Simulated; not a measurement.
# BClH3NO2Si: geometry optimisation, by script

What geometry does BClH3NO2Si take? Aim: a geometry optimisation, for BClH3NO2Si, run from a script. SMILES: N[Si]1(O)OB1Cl.

Computed with an electronic-structure code, driven from Python. Level of theory: CAM-B3LYP/6-31G*.

## (1) Starting point

Bond lengths: N1–Si2 1.813 Å, Si2–O3 1.693 Å, Si2–O4 1.602 Å, Si2–B5 1.993 Å, O4–B5 1.427 Å, B5–Cl6 1.868 Å, N1–H7 1.010 Å, N1–H8 0.997 Å, O3–H9 1.018 Å. Angles: N1–Si2–O3 114.1°, N1–Si2–O4 110.9°, N1–Si2–B5 122.6°, O3–Si2–O4 107.2°, O3–Si2–B5 122.6°, O4–Si2–B5 45.2°, Si2–N1–H7 107.4°, Si2–N1–H8 105.8°, H7–N1–H8 111.5°, Si2–O3–H9 106.7°, Si2–O4–B5 82.1°, Si2–B5–O4 52.8°, Si2–B5–Cl6 140.2°, O4–B5–Cl6 148.2°.

No structure file is read: the coordinates are typed or built in the script.

## (2) The code

Contents of bclh3no2si.py:

```python
"""Minimum-energy structure of BClH3NO2Si."""

import itertools

import dft
from ase import Atoms
from ase.data import atomic_numbers, covalent_radii
import numpy as np
import pandas as pd


def main() -> None:
    atoms = Atoms(["N", "Si", "O", "O", "B", "Cl", "H", "H", "H"], positions=[
        [0.2423, -1.2276, -1.2118],
        [0.0524, 0.0271, 0.0834],
        [0.6053, -0.4632, 1.6068],
        [-1.4837, 0.4501, 0.2503],
        [-0.9802, 1.7091, -0.1928],
        [-0.8307, 3.5483, 0.0949],
        [1.2155, -1.498, -1.2308],
        [-0.3421, -1.9879, -0.9398],
        [1.6096, -0.6043, 1.5228],
    ])
    mol = dft.Crystal.molecule_from_ase(atoms)

    setup = (
        mol.calculation()
        .basis(gaussian="6-31G*")
        .functional("CAM-B3LYP")
    )
    symbols = [site.symbol for site in mol.cartesian_sites]
    start = np.array([site.position_ang for site in mol.cartesian_sites], dtype=float)
    report = setup.relax(force_tolerance=0.02).run().report
    end = np.array(report["positions_ang"])

    print(f"E = {report['free_energy_ev']:.6f} eV = {report['free_energy_ev'] / 27.211386246:.7f} Ha")
    print("converged:", report["converged"], " doubts:", report["published_state_doubts"] or "none")

    # pairs closer than 1.2 times the sum of covalent radii, before or after
    radius = [covalent_radii[atomic_numbers[s]] for s in symbols]
    span = lambda where, i, j: np.linalg.norm(where[i] - where[j])
    bonded = [(i, j) for i, j in itertools.combinations(range(len(symbols)), 2) if min(span(start, i, j), span(end, i, j)) < 1.2 * (radius[i] + radius[j])]
    print("pair        before    after (A)")
    for i, j in bonded:
        print(f"{symbols[i]}{i}-{symbols[j]}{j}".ljust(10), f"{span(start, i, j):8.4f} {span(end, i, j):8.4f}")
    for first, second in list(itertools.combinations(bonded, 2)):
        shared = set(first) & set(second)
        if shared and symbols[(j := shared.pop())] != "H":
            i, k = sorted((set(first) | set(second)) - {j})
            u, v = end[i] - end[j], end[k] - end[j]
            angle = np.degrees(np.arccos(np.clip(u @ v / np.linalg.norm(u) / np.linalg.norm(v), -1, 1)))
            print(f"final angle {symbols[i]}{i}-{symbols[j]}{j}-{symbols[k]}{k}: {angle:.2f} deg")

    charges = report["charge_distribution"]
    table = pd.DataFrame({"atom": symbols, "mulliken": charges["mulliken_charges_e"], "lowdin": charges["lowdin_charges_e"]})
    print(table.round(3).to_string())
    print("dipole (e A):", np.round(charges["dipole_moment_e_ang"], 4) + 0.0)
    with open("bclh3no2si_opt.xyz", "w") as handle:
        handle.write(f"{len(symbols)}\nrelaxed BClH3NO2Si\n")
        handle.writelines(f"{s:2s} {x:11.6f} {y:11.6f} {z:11.6f}\n" for s, (x, y, z) in zip(symbols, end))


if __name__ == "__main__":
    main()
```

## (3) Running it

Command:

```bash
> python bclh3no2si.py
```

What it wrote:

```text
E = -26710.242772 eV = -981.5833170 Ha
converged: True  doubts: none
pair        before    after (A)
N0-Si1       1.8133   1.6985
N0-H6        1.0102   1.0107
N0-H7        0.9968   1.0119
Si1-O2       1.6932   1.6435
Si1-O3       1.6020   1.7414
Si1-B4       1.9929   1.8731
O2-H8        1.0176   0.9652
O3-B4        1.4265   1.3503
B4-Cl5       1.8676   1.7428
final angle Si1-N0-H6: 121.18 deg
final angle Si1-N0-H7: 122.25 deg
final angle N0-Si1-O2: 108.64 deg
final angle N0-Si1-O3: 120.66 deg
final angle N0-Si1-B4: 127.36 deg
final angle H6-N0-H7: 112.58 deg
final angle O2-Si1-O3: 107.50 deg
final angle O2-Si1-B4: 123.94 deg
final angle Si1-O2-H8: 116.25 deg
final angle O3-Si1-B4: 43.68 deg
final angle Si1-O3-B4: 73.36 deg
final angle Si1-B4-O3: 62.96 deg
final angle Si1-B4-Cl5: 167.54 deg
final angle O3-B4-Cl5: 129.50 deg
  atom  mulliken  lowdin
0    N    -0.847  -0.487
1   Si     0.575   0.281
2    O    -0.672  -0.331
3    O    -0.433   0.033
4    B     0.387  -0.561
5   Cl    -0.136   0.245
6    H     0.348   0.251
7    H     0.346   0.250
8    H     0.432   0.318
dipole (e A): [ 0.5536 -0.7259 -0.3052]
```

Run time: 2.7 min. Hardware: 1 thread of Arm Neoverse V2, shared host; peak memory 0.39 GiB.

bclh3no2si_opt.xyz, as written:

```xyz
9
relaxed BClH3NO2Si
N     0.434723   -1.178617   -0.930696
Si    0.121497    0.023120    0.228057
O     0.534651   -0.555355    1.709844
O    -1.462952    0.732203    0.365997
B    -0.637013    1.711167   -0.061416
Cl   -0.990284    3.377607   -0.429595
H     0.433529   -0.965724   -1.918733
H     0.280630   -2.161303   -0.744765
H     1.373619   -1.029498    1.764307
```

## (4) What the engine kept of the run

The report of the run holds:

```csv
item,value
SCF cycles in all,168
orbitals,104
total energy (eV),-26710.24277
```

## (5) Path of the relaxation

Relaxation path:

| step | energy from step 1 (eV) | largest force component (eV/Å) |
| --- | --- | --- |
| 1 | 0.0000 | 4.3483 |
| 2 | -1.1108 | 2.3637 |
| 3 | -1.5592 | 0.7822 |
| 4 | -1.6175 | 0.4831 |
| 5 | -1.6690 | 0.4052 |
| 6 | -1.6994 | 0.9045 |
| 7 | -1.6826 | 1.7043 |
| 8 | -1.7431 | 0.5316 |
| 9 | -1.7808 | 0.5332 |
| 10 | -1.8097 | 0.4736 |
| 11 | -1.8271 | 0.4376 |
| 12 | -1.8731 | 0.2379 |
| 13 | -1.8708 | 0.2758 |
| 14 | -1.8850 | 0.2719 |
| 15 | -1.8856 | 0.2472 |
| 16 | -1.8790 | 0.7077 |
| 17 | -1.8872 | 0.0360 |
| 18 | -1.8878 | 0.0254 |
| 19 | -1.8880 | 0.0310 |
| 20 | -1.8880 | 0.0105 |

Step 1 is the start. Steps 7, 13, 16 were tried and not accepted.

Before: Bond lengths: N1–Si2 1.813 Å, Si2–O3 1.693 Å, Si2–O4 1.602 Å, Si2–B5 1.993 Å, O4–B5 1.427 Å, B5–Cl6 1.868 Å, N1–H7 1.010 Å, N1–H8 0.997 Å, O3–H9 1.018 Å. Angles: N1–Si2–O3 114.1°, N1–Si2–O4 110.9°, N1–Si2–B5 122.6°, O3–Si2–O4 107.2°, O3–Si2–B5 122.6°, O4–Si2–B5 45.2°, Si2–N1–H7 107.4°, Si2–N1–H8 105.8°, H7–N1–H8 111.5°, Si2–O3–H9 106.7°, Si2–O4–B5 82.1°, Si2–B5–O4 52.8°, Si2–B5–Cl6 140.2°, O4–B5–Cl6 148.2°.

After: Bond lengths: N1–Si2 1.699 Å, Si2–O3 1.643 Å, Si2–O4 1.741 Å, Si2–B5 1.873 Å, O4–B5 1.350 Å, B5–Cl6 1.743 Å, N1–H7 1.011 Å, N1–H8 1.012 Å, O3–H9 0.965 Å. Angles: N1–Si2–O3 108.6°, N1–Si2–O4 120.7°, N1–Si2–B5 127.4°, O3–Si2–O4 107.5°, O3–Si2–B5 123.9°, O4–Si2–B5 43.7°, Si2–N1–H7 121.2°, Si2–N1–H8 122.3°, H7–N1–H8 112.6°, Si2–O3–H9 116.2°, Si2–O4–B5 73.4°, Si2–B5–O4 63.0°, Si2–B5–Cl6 167.5°, O4–B5–Cl6 129.5°.

## (6) Summary of results

| quantity | value |
| --- | --- |
| total energy | -26710.2428 eV |
| dipole moment | 4.62 D |
| moves of the relaxation | 16 |
| energy gained | 1.888 eV |
| last largest force component | 0.0105 eV/Å |

In words: The relaxation took 16 moves; the largest shift is 1.170 Å, of atom 7 (H). So large a move can change the bonding: the results belong to the relaxed structure. Reading the output:
- The end point is the stationary point reached from this start; no frequency run checks that it is a minimum, and the basis set is modest.
- The Löwdin charges here are taken after orthogonalising the functions within each atom; they differ from plain Löwdin charges, and their signs can be unphysical.
